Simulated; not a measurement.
# Y3LuO2: one candidate of a structure search

Where does this trial cell of Y3LuO2 go when cell and atoms are let free?

Method: DFT PBE, scalar-relativistic, plane waves, PAW.

**1. Starting point**

Symmetry: P6/mmm, No. 191, hexagonal system. Conventional cell: a = 5.350 Å, b = 5.350 Å, c = 4.769 Å, α = 90.00°, β = 90.00°, γ = 120.00°. Y (site symmetry mmm) has 4 Y at 2.68 Å and 4 O at 2.74 Å in its first shell of neighbours. Around Lu (site symmetry 6/mmm) lie 2 O at 1.79 Å. O (site symmetry 6mm) is surrounded by 1 O at 1.19 Å and 1 Lu at 1.79 Å.

Coordinates:

```xyz
6
Lattice="5.3503 0.0000 0.0000 -2.6752 4.6335 0.0000 0.0000 0.0000 4.7686" Properties=species:S:1:pos:R:3 pbc="T T T"
Y     2.6752    0.0000    2.3843
Y    -1.3376    2.3168    2.3843
Y     1.3376    2.3168    2.3843
Lu    0.0000    0.0000    0.0000
O     0.0000    0.0000    1.7917
O     0.0000    0.0000    2.9769
```

The cell is invented: random cell by space group and Wyckoff sites (P6/mmm, No. 191). Lengths come from tabulated atomic sizes and are only a guess.

**2. Probe: one point on a coarse mesh**

input.yaml reads:

```yaml
crystal:
  lattice:
    - [5.35034348, 0.0, 0.0]
    - [-2.67517174, 4.63353337, 0.0]
    - [0.0, 0.0, 4.76856822]
  atoms:
    - { symbol: "Y", position: [0.5, 0.0, 0.5] }
    - { symbol: "Y", position: [0.0, 0.5, 0.5] }
    - { symbol: "Y", position: [0.5, 0.5, 0.5] }
    - { symbol: Lu, position: [0.0, 0.0, 0.0] }
    - { symbol: O, position: [0.0, 0.0, 0.37573302] }
    - { symbol: O, position: [0.0, 0.0, 0.62426698] }
basis:
  ecutwfc: 420
kpoints:
  mp_grid: { grid: [6, 6, 4] }
hamiltonian:
  xc: pbe
scf:
  occupations: { method: gaussian, width: 0.1 }
  lower_state_search: "off"
output:
  forces: true
  stress: true
  eigenvalues: true
```

Started as:

```console
> dft run input.yaml --threads 1 --pin off --max-ram 2560MiB --backend cpu --events-out ev --progress --plain --runs-dir out
```

The log of the run (excerpt; [...] marks lines left out):

```text
[...]
SCF converged after 10 iterations
Free energy (F): -27401.813937 eV
[...]
E sigma→0 (E₀):  -27401.804692 eV
Entropy (-TS):   -0.018490 eV (-3.082 meV/atom)
Fermi energy:    13.209645 eV
[...]
--- Forces (eV/Å), atoms counted from 1 ---
  atom   1  Y     -0.00000000    -0.00000000     0.00000000
  atom   2  Y     -0.00000000     0.00000000     0.00000000
  atom   3  Y      0.00000000     0.00000000     0.00000000
  atom   4  Lu    -0.00000000    -0.00000000     0.00000000
  atom   5  O      0.00000000    -0.00000000    -5.34037998
  atom   6  O      0.00000000     0.00000000     5.34037998
[...]
--- Stress (GPa, compression-positive) ---
       27.383839       0.000000       0.000000
        0.000000      27.383839       0.000000
        0.000000       0.000000      59.840544
  P = ⅓ Tr σ = 38.2027 GPa (382.027 kbar)
--- Band table (eV; the first three rows and the last of 21) ---
[...]
```

Wall time 4.7 s (1 thread of Intel Xeon Gold 6455B (Sapphire Rapids), shared host); peak memory 0.45 GiB.

The probe gives pressure 38.2 GPa, largest force 5.34 eV/Å, gap on this mesh none (metal). A cheap, loose relaxation comes first.

(Continued in part 2 of 3.)
